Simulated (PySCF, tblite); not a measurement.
# C6H8BrFO: geometry, infrared bands and NMR shifts

Aim: predict the infrared bands and NMR shifts of C6H8BrFO (`C[C@@H]1CC[C@@]1(F)C(=O)Br`).

Computed with tblite 0.8.0 and PySCF 2.14.0, with density-fitted response routines of our own, on a single molecule in the gas phase. Atoms are numbered from 0 throughout.

## (1) Starting geometry

17 atoms, charge 0, multiplicity 1; geometry from: force field or distance geometry start.

Bonds of the start (Å): C0–C1 1.50, C1–C2 1.52, C2–C3 1.53, C3–C4 1.53, C4–F5 1.39, C4–C6 1.49, C6–O7 1.25, C6–Br8 1.94, C4–C1 1.49, C0–H9 1.11, C0–H10 1.10, C0–H11 1.11, C1–H12 1.13, C2–H13 1.11, C2–H14 1.10, C3–H15 1.09, C3–H16 1.10.

## (2) Geometry optimisation with GFN2-xTB

What the job is given:

```
{"job": {"kind": "relax", "xc": "GFN2-xTB", "basis": "xTB"}, "charge": 0, "multiplicity": 1}
C     -1.678200    -0.832300    -0.202900
C     -0.449900    -0.385600     0.535800
C     -0.425400     1.132900     0.608300
C      0.396900     1.101700    -0.683900
C      0.719900    -0.359600    -0.379000
F      0.553900    -1.231000    -1.446100
C      2.074600    -0.423200     0.230300
O      2.915200     0.485300     0.088900
Br     2.508200    -1.986500     1.293500
H     -2.598400    -0.683300     0.408800
H     -1.645400    -1.875800    -0.562600
H     -1.824900    -0.214000    -1.113600
H     -0.295200    -0.847200     1.550200
H     -1.423800     1.600000     0.472200
H      0.127800     1.541700     1.461100
H      1.253000     1.784200    -0.680200
H     -0.215300     1.204700    -1.590700
```

The run is started by

```sh
$ OMP_NUM_THREADS=1 python probes_run.py task.json out
```

One launch serves the whole session: the jobs run in the order shown.

Standard output:

```text
step      E/eV     max force
  0    -810.14929    4.235
  1    -810.28548    5.865
  2    -810.45774    1.131
  3    -810.49105    0.597
  4    -810.53908    0.648
  5    -810.56446    0.604
  6    -810.58729    0.467
  7    -810.60140    0.427
  8    -810.61369    0.326
  9    -810.62206    0.232
 10    -810.63024    0.220
 11    -810.63805    0.320
 12    -810.64560    0.334
 13    -810.65259    0.233
 14    -810.65882    0.186
 15    -810.66423    0.237
 16    -810.66888    0.229
 17    -810.67259    0.175
 18    -810.67612    0.152
 19    -810.68026    0.209
 20    -810.68469    0.235
 21    -810.68867    0.159
 22    -810.69191    0.143
 23    -810.69468    0.135
 24    -810.69734    0.158
 25    -810.69993    0.120
 26    -810.70221    0.106
 27    -810.70438    0.105
 28    -810.70679    0.157
 29    -810.70948    0.172
 30    -810.71238    0.143
 31    -810.71547    0.140
 32    -810.71884    0.167
 33    -810.72240    0.172
 34    -810.72588    0.156
 35    -810.72944    0.157
 36    -810.73375    0.154
 37    -810.73905    0.180
 38    -810.74483    0.199
 39    -810.74754    0.724
 40    -810.75289    0.273
 41    -810.75806    0.190
 42    -810.76470    0.258
 43    -810.76797    0.216
 44    -810.77075    0.121
 45    -810.77299    0.108
 46    -810.77571    0.112
 47    -810.77882    0.275
 48    -810.78095    0.237
 49    -810.78355    0.091
 50    -810.78482    0.061
 51    -810.78521    0.051
 52    -810.78567    0.086
 53    -810.78605    0.077
 54    -810.78653    0.057
 55    -810.78704    0.049
 56    -810.78769    0.057
 57    -810.78836    0.075
 58    -810.78897    0.065
 59    -810.78939    0.050
 60    -810.78961    0.087
 61    -810.78983    0.037
 62    -810.78998    0.046
 63    -810.79014    0.047
 64    -810.79031    0.030
 65    -810.79044    0.022
 66    -810.79051    0.033
 67    -810.79054    0.030
 68    -810.79058    0.029
 69    -810.79063    0.018
 70    -810.79068    0.018
 71    -810.79072    0.024
 72    -810.79075    0.021
 73    -810.79078    0.014
 74    -810.79080    0.012
 75    -810.79083    0.009
```

Hardware: 1 thread of AMD EPYC 7R43, shared host.

Relaxation path: (not every step is listed)

```csv
step,energy from step 0 (eV),largest force (eV/Å)
0,0.0000,4.2352
1,-0.1362,5.8647
2,-0.3084,1.1312
3,-0.3418,0.5968
4,-0.3898,0.6476
5,-0.4152,0.6038
6,-0.4380,0.4670
7,-0.4521,0.4268
8,-0.4644,0.3264
14,-0.5095,0.1856
20,-0.5354,0.2351
26,-0.5529,0.1058
32,-0.5696,0.1669
38,-0.5955,0.1995
44,-0.6215,0.1215
50,-0.6355,0.0607
56,-0.6384,0.0568
62,-0.6407,0.0456
68,-0.6413,0.0294
70,-0.6414,0.0182
71,-0.6414,0.0237
72,-0.6415,0.0206
73,-0.6415,0.0145
74,-0.6415,0.0119
75,-0.6415,0.0086
```

Distances of close pairs at the start and the end, largest changes first:

```csv
bond,before (Å),after (Å),change (Å)
C1–C4,1.485,1.561,+0.075
C6–O7,1.246,1.184,-0.062
C1–H12,1.125,1.092,-0.033
C0–H9,1.115,1.087,-0.028
C2–H13,1.111,1.087,-0.024
C0–H11,1.110,1.087,-0.024
C1–C2,1.520,1.541,+0.021
C4–F5,1.388,1.370,-0.018
```

The final coordinates are the input of the step that follows.

## (3) Infrared spectrum with GFN2-xTB

What the job is given:

```
{"job": {"kind": "ir", "xc": "GFN2-xTB", "basis": "xTB"}, "charge": 0, "multiplicity": 1}
C     -1.662058    -0.999457     0.053467
C     -0.463844    -0.209975     0.543330
C     -0.554644     1.319475     0.375982
C      0.531052     1.278982    -0.711278
C      0.739251    -0.219490    -0.450698
F      0.561825    -1.019990    -1.548076
C      2.010332    -0.572436     0.253904
O      2.706245     0.145039     0.887675
Br     2.394262    -2.481414     0.175386
H     -2.496805    -0.849569     0.733757
H     -1.427798    -2.060602     0.014050
H     -1.953392    -0.675222    -0.942277
H     -0.185593    -0.536895     1.547458
H     -1.526271     1.671901     0.039481
H     -0.258574     1.874157     1.262395
H      1.412454     1.888374    -0.524720
H      0.166562     1.459151    -1.719745
```

Standard output:

```text
mode    cm-1     km/mol
  1      25.0      0.49
  2      29.0      0.14
  3     128.0      1.36
  4     156.7      1.64
  5     206.4      0.42
  6     242.1      2.22
  7     252.0      3.00
  8     332.7      2.63
  9     364.7      3.27
 10     420.4     21.30
 11     446.1      6.77
 12     595.0      6.69
 13     608.5     14.96
 14     685.3     60.03
 15     787.3     22.03
 16     821.2     32.46
 17     917.3     53.56
 18     941.2     11.02
 19     980.4     44.12
 20    1002.4     26.60
 21    1034.5      5.39
 22    1063.4     18.75
 23    1115.9      8.36
 24    1157.0      3.70
 25    1164.4      3.69
 26    1179.3     20.47
 27    1202.6     11.61
 28    1241.3     10.98
 29    1250.2      2.95
 30    1257.9     10.22
 31    1306.6      3.31
 32    1408.5      9.14
 33    1442.0      5.36
 34    1470.0      6.12
 35    1481.6      3.86
 36    1489.1      3.41
 37    1826.5    415.29
 38    2962.4     27.20
 39    3020.4      2.82
 40    3027.7     12.01
 41    3033.7     11.55
 42    3037.8     20.45
 43    3042.1     25.16
 44    3046.3     20.35
 45    3052.1     15.43
```

Which atoms move in the most intense modes:

```csv
cm⁻¹,km/mol,atoms
685,60.0,"C6 33 %, C1 15 %, C4 13 %"
821,32.5,"C6 21 %, C3 19 %, C1 18 %"
917,53.6,"H14 15 %, C2 12 %, H15 12 %, C3 10 %"
980,44.1,"C4 28 %, H14 11 %, C6 10 %"
1002,26.6,"C4 31 %, H9 15 %, C3 11 %"
1826,415.3,"C6 60 %, O7 40 %"
2962,27.2,H12 92 %
3042,25.2,H9 88 %
```

## (4) Shielding tensors: PBE0/pcSseg-1

The job, as its differences from that of step 3:

```diff
@@ -1,2 +1,2 @@
-{"job": {"kind": "ir", "xc": "GFN2-xTB", "basis": "xTB"}, "charge": 0, "multiplicity": 1}
+{"job": {"kind": "nmr", "xc": "PBE0", "basis": "pcSseg-1"}, "charge": 0, "multiplicity": 1}
 C     -1.662058    -0.999457     0.053467
```

Method: GIAO PBE0/pcSseg-1 NMR shielding, non-relativistic, gas phase.

Standard output:

```text
coarse grid: 68672 points
cycle   1  E = -2981.4111100825  dE =  1.780e-01  |g| = 1.153e+00  |ddm| = 3.856e+00
cycle   2  E = -2980.7765685315  dE =  6.345e-01  |g| = 2.103e+00  |ddm| = 2.081e+00
cycle   3  E = -2981.5612207096  dE = -7.847e-01  |g| = 3.908e-01  |ddm| = 1.745e+00
cycle   4  E = -2981.5862826690  dE = -2.506e-02  |g| = 1.602e-01  |ddm| = 4.420e-01
cycle   5  E = -2981.5908951055  dE = -4.612e-03  |g| = 4.161e-02  |ddm| = 1.621e-01
cycle   6  E = -2981.5911576430  dE = -2.625e-04  |g| = 1.175e-02  |ddm| = 4.509e-02
cycle   7  E = -2981.5911901523  dE = -3.251e-05  |g| = 2.383e-03  |ddm| = 1.547e-02
cycle   8  E = -2981.5911915067  dE = -1.354e-06  |g| = 6.621e-04  |ddm| = 2.835e-03
final grid: 146112 points
cycle   9  E = -2981.5911982053  dE = -3.505e-08  |g| = 9.390e-04  |ddm| = 2.784e-03
cycle  10  E = -2981.5911978869  dE =  3.184e-07  |g| = 1.604e-03  |ddm| = 1.853e-03
cycle  11  E = -2981.5911983723  dE = -4.854e-07  |g| = 2.719e-04  |ddm| = 1.279e-03
cycle  12  E = -2981.5911983868  dE = -1.447e-08  |g| = 2.681e-05  |ddm| = 2.223e-04
cycle  13  E = -2981.5911983869  dE = -1.310e-10  |g| = 9.640e-06  |ddm| = 3.149e-05
converged SCF energy = -2981.5911983869

GIAO shielding tensors (ppm)
atom      isotropic    diamagn.    paramagn.     s11        s22        s33       span
  0 C      169.108     245.010     -75.903    153.978    170.111    183.233     29.255
  1 C      143.604     250.624    -107.019    121.970    141.352    167.491     45.521
  2 C      167.002     249.654     -82.652    148.017    169.209    183.781     35.764
  3 C      157.275     250.468     -93.193    138.208    152.390    181.227     43.019
  4 C       88.815     246.107    -157.292     66.429     84.503    115.514     49.085
  5 F      343.845     473.315    -129.470    274.241    346.803    410.492    136.251
  6 C       -9.287     250.540    -259.827   -102.830     30.580     44.389    147.219
  7 O     -272.543     397.616    -670.159   -699.453   -352.909    234.732    934.185
  8 Br    1678.741    3122.180   -1443.439    802.576   1492.933   2740.714   1938.138
  9 H       30.440      28.692       1.748     26.174     27.452     37.694     11.520
 10 H       30.204      28.907       1.297     24.751     29.209     36.652     11.901
 11 H       30.342      29.992       0.350     26.612     28.974     35.441      8.829
 12 H       29.209      32.230      -3.021     27.358     28.262     32.007      4.648
 13 H       30.239      30.669      -0.430     26.594     27.822     36.302      9.708
 14 H       29.745      30.604      -0.858     26.192     27.313     35.731      9.538
 15 H       28.809      30.272      -1.464     25.570     26.811     34.044      8.474
 16 H       29.165      29.932      -0.767     26.028     26.663     34.806      8.778
```

It took 43 s on 1 thread of AMD EPYC 7R43, shared host; peak memory 0.92 GiB.

The references, computed at this level on geometries of the same kind, shield at (ppm): ¹H TMS 31.72, ¹³C TMS 186.9, ¹⁹F CFCl3 170.9, ¹⁷O H2O 336.1, ⁷⁹Br HBr 2622. Their shielding less the atom's gives the shift. The references are single molecules in the gas phase, so shifts against H2O, NH3, PH3, H3PO4 or CFCl3 are not on the usual liquid scales and can be off by tens of ppm. Atoms listed in one row are averaged.

```csv
atoms,environment,σ (ppm),δ (ppm),δ scaled to CDCl3
C6,carbonyl carbon,-9.3,196.2,174.7
C4,"fully substituted sp3 carbon bonded to F, α to a carbonyl",88.8,98.1,93.8
C1,sp3 CH in a ring,143.6,43.3,40.4
C3,sp3 CH2 in a ring,157.3,29.7,27.0
C2,sp3 CH2 in a ring,167.0,19.9,17.5
C0,methyl carbon,169.1,17.8,15.5
H15,hydrogen on an sp3 CH2 in a ring,28.81,2.91,2.85
H16,hydrogen on an sp3 CH2 in a ring,29.17,2.55,2.51
H12,hydrogen on an sp3 CH in a ring,29.21,2.51,2.47
H14,hydrogen on an sp3 CH2 in a ring,29.75,1.97,1.96
H13,hydrogen on an sp3 CH2 in a ring,30.24,1.48,1.50
"H9, H10, H11",hydrogen on a methyl carbon,30.33,1.39,1.41
F5,fluorine on an sp3 carbon,343.8,-172.9,–
O7,carbonyl oxygen,-272.5,608.6,–
Br8,bromine bonded to C,1679,943,–
```

The scaled column applies a straight-line fit of computed shieldings to shifts measured in CDCl3, with any fitted terms for Cl, Br or S neighbours, and one for carbons that bear F (root-mean-square error 0.16 ppm for H, 1.9 ppm for C).

The run also stored atomic charges by several schemes (e):

```csv
atoms,Mulliken,IAO,Hirshfeld,ESP fit
C0,-0.17,-0.42,-0.12,-0.52
C1,-0.36,-0.11,-0.02,0.00
C2,-0.12,-0.27,-0.07,-0.11
C3,-0.12,-0.28,-0.08,-0.21
C4,0.11,0.26,0.09,0.58
F5,-0.29,-0.30,-0.09,-0.32
C6,0.31,0.31,0.16,0.14
O7,-0.28,-0.33,-0.18,-0.29
Br8,-0.13,-0.06,-0.06,-0.09
```

Mayer bond orders: C0–C1 1.02, C1–C2 1.00, C2–C3 1.07, C3–C4 1.01, C4–F5 0.90, C4–C6 0.82, C6–O7 2.06, C6–Br8 0.98, C4–C1 0.88.

Ring of atoms C1, C2, C3, C4: NICS(0) -1.6, NICS(1) -0.9, NICS(1)zz 2.7 ppm (means of both faces).

## (5) Outcome

```
                                                              quantity                                    value
                             strongest single infrared mode (GFN2-xTB)                    1826 cm⁻¹, 415 km/mol
                                          zero-point energy (GFN2-xTB)                            80.4 kcal/mol
                                ¹³C shifts against TMS (PBE0/pcSseg-1)  196.2, 98.1, 43.3, 29.7, 19.9, 17.8 ppm
¹H shifts against TMS (PBE0/pcSseg-1, means over atoms taken as alike)   2.91, 2.55, 2.51, 1.97, 1.48, 1.39 ppm
                              ¹⁹F shifts against CFCl3 (PBE0/pcSseg-1)                               -172.9 ppm
                                ¹⁷O shifts against H2O (PBE0/pcSseg-1)                                608.6 ppm
                               ⁷⁹Br shifts against HBr (PBE0/pcSseg-1)                                  943 ppm
```

Over 75 steps the energy fell by 0.642 eV; of the close pairs, C1–C4 changed most, 1.485 to 1.561 Å. No mode is imaginary among the 45: a minimum at this level. The strongest single mode, at 1826 cm⁻¹, moves mainly C6 and O7. GFN2-xTB is a fitted tight-binding method: band positions and strengths are rough. Its intensities can rank the bands wrongly. C6 stands next to heavy halogen, whose spin-orbit shielding this run leaves out, so the computed shift lies too far downfield, most of all for carbon beside Br or I. At PBE0/pcSseg-1: Shielding is most anisotropic at Br8 (span 1938 ppm, paramagnetic term -1443 ppm). Spin-orbit coupling is left out, which matters for shieldings and couplings at and beside the heavy atoms.
